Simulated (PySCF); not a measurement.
# C₄H₁₂Cu (-2): ligand-field states

Wanted: ligand-field states for C₄H₁₂Cu (-2).

Computed with PySCF 2.14.0 and routines of our own; the level stands in each step. Atoms count from 0.

## 1. The starting structure

17 atoms, charge -2, states of the metal's open shell are computed; geometry from: model start, shaken.

## 2. Geometry optimisation at PBE0-D3(BJ)/def2-SVP

The job: settings as JSON, then the geometry in Å.

```
{"job": {"xc": "PBE0", "basis": "def2-SVP", "d3": "d3bj", "grid": 1, "maxiter": 45, "solvent": "water", "kind": "geom"}, "charge": -2, "metal": "Cu", "open_shell": "d9"}
Cu     0.000020     0.004480    -0.004110
C      2.056640    -0.006820    -0.014870
H      2.447120     1.053770    -0.007380
H      2.436910    -0.509480     0.900530
H      2.447800    -0.530790    -0.895620
C     -2.059570    -0.020160    -0.006860
H     -2.474740    -1.053010    -0.027630
H     -2.449750     0.497820     0.899250
H     -2.443870     0.514030    -0.932930
C     -0.008080     2.069270     0.001700
H     -0.022950     2.439060     1.018980
H      0.883040     2.462140    -0.528940
H     -0.895660     2.459490    -0.525590
C     -0.001680    -2.068340     0.000960
H     -0.018380    -2.445080    -1.013280
H      0.871970    -2.433330     0.518620
H     -0.904800    -2.416220     0.528260
```

The run is started by

```console
OMP_NUM_THREADS=1 python lf_run.py task.json out
```

This one command runs all jobs of the session in turn.

Standard output:

```text
step   0  E = -1799.41291439  max force = 0.022458
step   1  E = -1799.41861982  max force = 0.016011
step   2  E = -1799.42277915  max force = 0.008427
step   3  E = -1799.42492034  max force = 0.002963
step   4  E = -1799.42527848  max force = 0.002975
step   5  E = -1799.42562355  max force = 0.002053
step   6  E = -1799.42590433  max force = 0.002057
step   7  E = -1799.42607849  max force = 0.002143
step   8  E = -1799.42627733  max force = 0.002555
step   9  E = -1799.42644161  max force = 0.002454
step  10  E = -1799.42752123  max force = 0.004889
step  11  E = -1799.42860239  max force = 0.009659
step  12  E = -1799.42958158  max force = 0.007569
step  13  E = -1799.43132956  max force = 0.003458
step  14  E = -1799.43205351  max force = 0.002132
step  15  E = -1799.43240947  max force = 0.002754
step  16  E = -1799.43272979  max force = 0.003245
step  17  E = -1799.43287004  max force = 0.001261
step  18  E = -1799.43297697  max force = 0.001175
step  19  E = -1799.43305384  max force = 0.001764
step  20  E = -1799.43314849  max force = 0.002313
step  21  E = -1799.43328642  max force = 0.002318
step  22  E = -1799.43347412  max force = 0.001580
step  23  E = -1799.43359404  max force = 0.001806
step  24  E = -1799.43391705  max force = 0.001988
step  25  E = -1799.43393165  max force = 0.003372
step  26  E = -1799.43429807  max force = 0.001432
step  27  E = -1799.43436367  max force = 0.000920
step  28  E = -1799.43448692  max force = 0.000785
step  29  E = -1799.43450446  max force = 0.000650
step  30  E = -1799.43453811  max force = 0.000346
step  31  E = -1799.43455206  max force = 0.000519
step  32  E = -1799.43457654  max force = 0.000793
step  33  E = -1799.43459828  max force = 0.000704
step  34  E = -1799.43461662  max force = 0.000545
step  35  E = -1799.43462904  max force = 0.000471
step  36  E = -1799.43463659  max force = 0.000502
step  37  E = -1799.43464252  max force = 0.000556
step  38  E = -1799.43464335  max force = 0.000286
optimisation converged
```

It took 20 min on 1 thread of Arm Neoverse V1, shared host; peak memory 1.5 GiB.

The steps of the relaxation: (not every step is listed)

| step | energy from step 0 (eV) | largest force component (eV/Å) |
| --- | --- | --- |
| 0 | 0.0000 | 1.1548 |
| 1 | -0.1553 | 0.8233 |
| 2 | -0.2684 | 0.4333 |
| 3 | -0.3267 | 0.1524 |
| 4 | -0.3364 | 0.1530 |
| 5 | -0.3458 | 0.1056 |
| 6 | -0.3535 | 0.1058 |
| 7 | -0.3582 | 0.1102 |
| 8 | -0.3636 | 0.1314 |
| 10 | -0.3975 | 0.2514 |
| 12 | -0.4535 | 0.3892 |
| 14 | -0.5208 | 0.1096 |
| 16 | -0.5392 | 0.1669 |
| 18 | -0.5459 | 0.0604 |
| 20 | -0.5506 | 0.1189 |
| 22 | -0.5595 | 0.0812 |
| 24 | -0.5715 | 0.1022 |
| 26 | -0.5819 | 0.0736 |
| 28 | -0.5870 | 0.0404 |
| 30 | -0.5884 | 0.0178 |
| 32 | -0.5895 | 0.0408 |
| 33 | -0.5900 | 0.0362 |
| 34 | -0.5905 | 0.0280 |
| 35 | -0.5909 | 0.0242 |
| 36 | -0.5911 | 0.0258 |
| 37 | -0.5913 | 0.0286 |
| 38 | -0.5913 | 0.0147 |

Close pairs (by a distance rule), those that changed most:

| bond | before (Å) | after (Å) | change (Å) |
| --- | --- | --- | --- |
| Cu0–C1 | 2.057 | 2.122 | +0.066 |
| Cu0–C5 | 2.060 | 2.118 | +0.059 |
| Cu0–C9 | 2.065 | 2.120 | +0.055 |
| Cu0–C13 | 2.073 | 2.117 | +0.044 |
| C13–H15 | 1.079 | 1.113 | +0.034 |
| C9–H10 | 1.083 | 1.113 | +0.030 |
| C13–H14 | 1.082 | 1.112 | +0.030 |
| C5–H8 | 1.136 | 1.113 | -0.023 |

The end geometry:

```xyz
17
charge -2, multiplicity 2
Cu   -0.00625    0.00157   -0.00246
C     2.06972    0.36323   -0.25474
H     2.32090    1.28194   -0.83097
H     2.55398    0.50684    0.73630
H     2.63849   -0.46362   -0.73564
C    -1.80965   -0.36542   -1.05130
H    -1.82606   -1.29630   -1.66130
H    -2.64493   -0.48451   -0.32630
H    -2.13903    0.44991   -1.73383
C    -0.50664    1.98217    0.56509
H     0.15999    2.44237    1.32833
H    -0.44160    2.65727   -0.31647
H    -1.54346    2.10959    0.94863
C     0.21820   -1.97535    0.72138
H     0.51256   -2.64787   -0.11423
H     1.01029   -2.11138    1.49135
H    -0.70249   -2.43362    1.14726
```

| at the end point | value |
| --- | --- |
| point group (found at 0.08 Å tolerance) | D2d |
| rotational constants (GHz, main isotopes) | 2.966, 2.951, 1.848 |
| ⟨S²⟩ | 0.753 |

## 3. Ligand-field states: state-averaged CASSCF in water

The job: settings as JSON, then the geometry in Å.

```
{"job": {"kind": "lf", "basis": {"metal": "x2c-TZVPall", "ligand": "x2c-SVPall"}, "nevpt": true, "solvent": "water"}, "charge": -2, "metal": "Cu", "open_shell": "d9"}
Cu     0.000000     0.000000     0.000000
C      0.662470     1.423609     1.423609
H      1.261486     2.264997     1.008997
H     -0.214027     1.907816     1.907816
H      1.261486     1.008997     2.264997
C      0.662470    -1.423609    -1.423609
H      1.261486    -2.264997    -1.008997
H     -0.214027    -1.907816    -1.907816
H      1.261486    -1.008997    -2.264997
C     -0.662470     1.423609    -1.423609
H     -1.261486     2.264997    -1.008997
H      0.214027     1.907816    -1.907816
H     -1.261486     1.008997    -2.264997
C     -0.662470    -1.423609     1.423609
H      0.214027    -1.907816     1.907816
H     -1.261486    -1.008997     2.264997
H     -1.261486    -2.264997     1.008997
```

With the program's defaults for keys left out, this is: state-averaged CASSCF of the metal d shell, SC-NEVPT2 on the averaged canonical orbitals, state-interaction spin-orbit coupling.

Standard output:

```text
basis functions 164, electrons 67, active (9e, 5o)
stage 1: DIIS on the effective Fock matrix, level shift 0.30
cycle   1  E = -1796.8111501547  dE = -1.797e+03  max|g| = 5.297e+00
cycle   2  E = -1800.2315072416  dE = -3.420e+00  max|g| = 4.223e+00
cycle   3  E = -1784.7124420609  dE =  1.552e+01  max|g| = 7.734e+00
cycle   4  E = -1810.5668489862  dE = -2.585e+01  max|g| = 1.242e+00
cycle   5  E = -1811.3035665760  dE = -7.367e-01  max|g| = 3.861e-01
cycle   6  E = -1811.3992903084  dE = -9.572e-02  max|g| = 9.489e-02
cycle   7  E = -1811.4035299912  dE = -4.240e-03  max|g| = 7.593e-02
cycle   8  E = -1811.4174095294  dE = -1.388e-02  max|g| = 2.461e-02
cycle   9  E = -1811.4250506151  dE = -7.641e-03  max|g| = 5.343e-02
cycle  10  E = -1811.4267046395  dE = -1.654e-03  max|g| = 2.399e-02
cycle  11  E = -1811.4263155550  dE =  3.891e-04  max|g| = 1.272e-02
...
cycle  39  E = -1811.4575115740  dE = -2.073e-02  max|g| = 7.116e-02
cycle  40  E = -1811.5030754825  dE = -4.556e-02  max|g| = 7.873e-02
cycle  42  E = -1811.5401834107  dE = -3.711e-02  max|g| = 4.478e-02
cycle  43  E = -1811.5437896604  dE = -3.606e-03  max|g| = 3.707e-02
cycle  45  E = -1811.5468506939  dE = -3.061e-03  max|g| = 3.415e-02
cycle  46  E = -1811.5470117946  dE = -1.611e-04  max|g| = 1.896e-02
cycle  47  E = -1811.5471409322  dE = -1.291e-04  max|g| = 3.340e-04
cycle  48  E = -1811.5471413380  dE = -4.058e-07  max|g| = 7.107e-05
cycle  49  E = -1811.5471413618  dE = -2.379e-08  max|g| = 2.567e-05
cycle  50  E = -1811.5471413652  dE = -3.410e-09  max|g| = 1.168e-05
cycle  51  E = -1811.5471413654  dE = -1.714e-10  max|g| = 4.314e-06
converged average energy = -1811.5471413654

 mult deg   label        CASSCF/cm-1   NEVPT2/cm-1
   2   1   2B2                 0.0           0.0
   2   2   2E               7748.2       12423.2
   2   1   2B1              7644.9       13502.0
   2   1   2A1              9807.8       15660.0

spin-orbit levels / cm-1
      0.00  x2  2B2 1.00
  11913.52  x2  2E 0.89 2B1 0.11
  12584.69  x2  2E 0.91 2A1 0.09
  13823.31  x2  2B1 0.89 2E 0.11
  16027.52  x2  2A1 0.91 2E 0.09
```

Run time: 17 s. Hardware: 1 thread of Arm Neoverse V1, shared host; peak memory 0.64 GiB.

In short:

| quantity | value |
| --- | --- |
| spin-orbit constant ζ | 790 cm⁻¹ |

Powder susceptibility:

| T (K) | χT (cm³ K/mol) | μ(eff) |
| --- | --- | --- |
| 2 | 0.456 | 1.91 |
| 5 | 0.456 | 1.91 |
| 10 | 0.456 | 1.91 |
| 20 | 0.457 | 1.91 |
| 30 | 0.458 | 1.91 |
| 50 | 0.459 | 1.92 |
| 75 | 0.460 | 1.92 |
| 100 | 0.462 | 1.92 |
| 150 | 0.465 | 1.93 |
| 200 | 0.468 | 1.94 |
| 250 | 0.472 | 1.94 |
| 300 | 0.475 | 1.95 |

Orbitals, density, ELF and potential are computed afterwards from the orbital file.

The spin density lies nearest to Cu0 92 %.

## 4. Ligand-field states: state-averaged CASSCF (basis x2c-TZVPall) in water

Settings changed since step 3:

```diff
@@ -1,2 +1,2 @@
-{"job": {"kind": "lf", "basis": {"metal": "x2c-TZVPall", "ligand": "x2c-SVPall"}, "nevpt": true, "solvent": "water"}, "charge": -2, "metal": "Cu", "open_shell": "d9"}
+{"job": {"kind": "lf", "basis": "x2c-TZVPall", "nevpt": true, "solvent": "water"}, "charge": -2, "metal": "Cu", "open_shell": "d9"}
 Cu     0.000000     0.000000     0.000000
```

Level: state-averaged CASSCF of the metal d shell, SC-NEVPT2 on the averaged canonical orbitals, state-interaction spin-orbit coupling.

Standard output:

```text
basis functions 244, electrons 67, active (9e, 5o)
stage 1: DIIS on the effective Fock matrix, level shift 0.30
cycle   1  E = -1795.2784868511  dE = -1.795e+03  max|g| = 4.993e+00
cycle   2  E = -1797.8107235406  dE = -2.532e+00  max|g| = 4.540e+00
cycle   3  E = -1779.9624862194  dE =  1.785e+01  max|g| = 7.529e+00
cycle   4  E = -1810.8083414673  dE = -3.085e+01  max|g| = 9.448e-01
cycle   5  E = -1811.6268935080  dE = -8.186e-01  max|g| = 2.039e-01
cycle   6  E = -1811.6948604753  dE = -6.797e-02  max|g| = 6.978e-02
cycle   7  E = -1811.6708162848  dE =  2.404e-02  max|g| = 8.200e-02
cycle   8  E = -1811.6790938776  dE = -8.278e-03  max|g| = 4.971e-02
cycle   9  E = -1811.6992735158  dE = -2.018e-02  max|g| = 3.427e-02
cycle  10  E = -1811.7177863526  dE = -1.851e-02  max|g| = 4.516e-02
cycle  11  E = -1811.7236492813  dE = -5.863e-03  max|g| = 4.099e-02
cycle  12  E = -1811.6770141590  dE =  4.664e-02  max|g| = 7.814e-02
cycle  13  E = -1811.5893487347  dE =  8.767e-02  max|g| = 2.003e-01
cycle  14  E = -1811.5200490304  dE =  6.930e-02  max|g| = 2.946e-01
cycle  15  E = -1811.4682041524  dE =  5.184e-02  max|g| = 3.674e-01
stage 2: quasi-Newton rotations from the point of smallest gradient
cycle  17  E = -1811.7189573702  dE = -1.968e-02  max|g| = 2.517e-02
cycle  18  E = -1811.7233314134  dE = -4.374e-03  max|g| = 7.747e-02
cycle  19  E = -1811.7265020456  dE = -3.171e-03  max|g| = 2.802e-02
cycle  20  E = -1811.7267601319  dE = -2.581e-04  max|g| = 3.827e-03
cycle  21  E = -1811.7267834664  dE = -2.333e-05  max|g| = 3.721e-04
cycle  22  E = -1811.7267840969  dE = -6.305e-07  max|g| = 1.254e-04
cycle  23  E = -1811.7267841647  dE = -6.778e-08  max|g| = 5.998e-05
cycle  24  E = -1811.7267841764  dE = -1.166e-08  max|g| = 1.647e-05
cycle  25  E = -1811.7267841779  dE = -1.565e-09  max|g| = 6.805e-06
converged average energy = -1811.7267841779

 mult deg   label        CASSCF/cm-1   NEVPT2/cm-1
   2   1   2B2                 0.0           0.0
   2   2   2E               7510.5       12013.6
   2   1   2B1              7412.3       13111.1
   2   1   2A1              9495.5       15131.7

spin-orbit levels / cm-1
      0.00  x2  2B2 0.99
  11507.77  x2  2E 0.89 2B1 0.11
  12166.62  x2  2E 0.91 2A1 0.09
  13434.50  x2  2B1 0.89 2E 0.11
  15512.53  x2  2A1 0.91 2E 0.09
```

Wall time 24 s (1 thread of Arm Neoverse V1, shared host); peak memory 1 GiB.

In short:

| quantity | value |
| --- | --- |
| spin-orbit constant ζ | 790 cm⁻¹ |

Powder susceptibility:

| T (K) | χT (cm³ K/mol) | μ(eff) |
| --- | --- | --- |
| 2 | 0.458 | 1.91 |
| 20 | 0.460 | 1.92 |
| 100 | 0.465 | 1.93 |
| 300 | 0.478 | 1.96 |

## 5. The runs side by side

From the NEVPT2 states (cm⁻¹; the spread is that of the fitted one-electron ligand-field levels):

| step | setting | ground state | next state | orbital spread | ζ | μ(eff), 300 K |
| --- | --- | --- | --- | --- | --- | --- |
| 3 | as given | 2B2 | 2E at 12423 | 15660 | 790 | 1.95 |
| 4 | basis x2c-TZVPall | 2B2 | 2E at 12014 | 15132 | 790 | 1.96 |

## 6. Results

```
                                                         quantity                 value
                                                      point group                   D2d
                             rotational constants (main isotopes)  2.97, 2.95, 1.85 GHz
   spin-orbit constant ζ (step 3, state-averaged CASSCF in water)              790 cm⁻¹
ground multiplicity, μ(eff) at 300 K (step 3, 4 donors at 2.12 Å)            2, 1.95 μB
ground multiplicity, μ(eff) at 300 K (step 4, 4 donors at 2.12 Å)            2, 1.96 μB
```

The optimisation took 38 steps and gained 0.591 eV; among the close pairs (by a distance rule), Cu0–C1 changed most, from 2.057 to 2.122 Å. In step 3, χT goes from 0.46 at 2 K to 0.47 cm³ K/mol at 300 K: nearly flat, so one level governs the whole range.
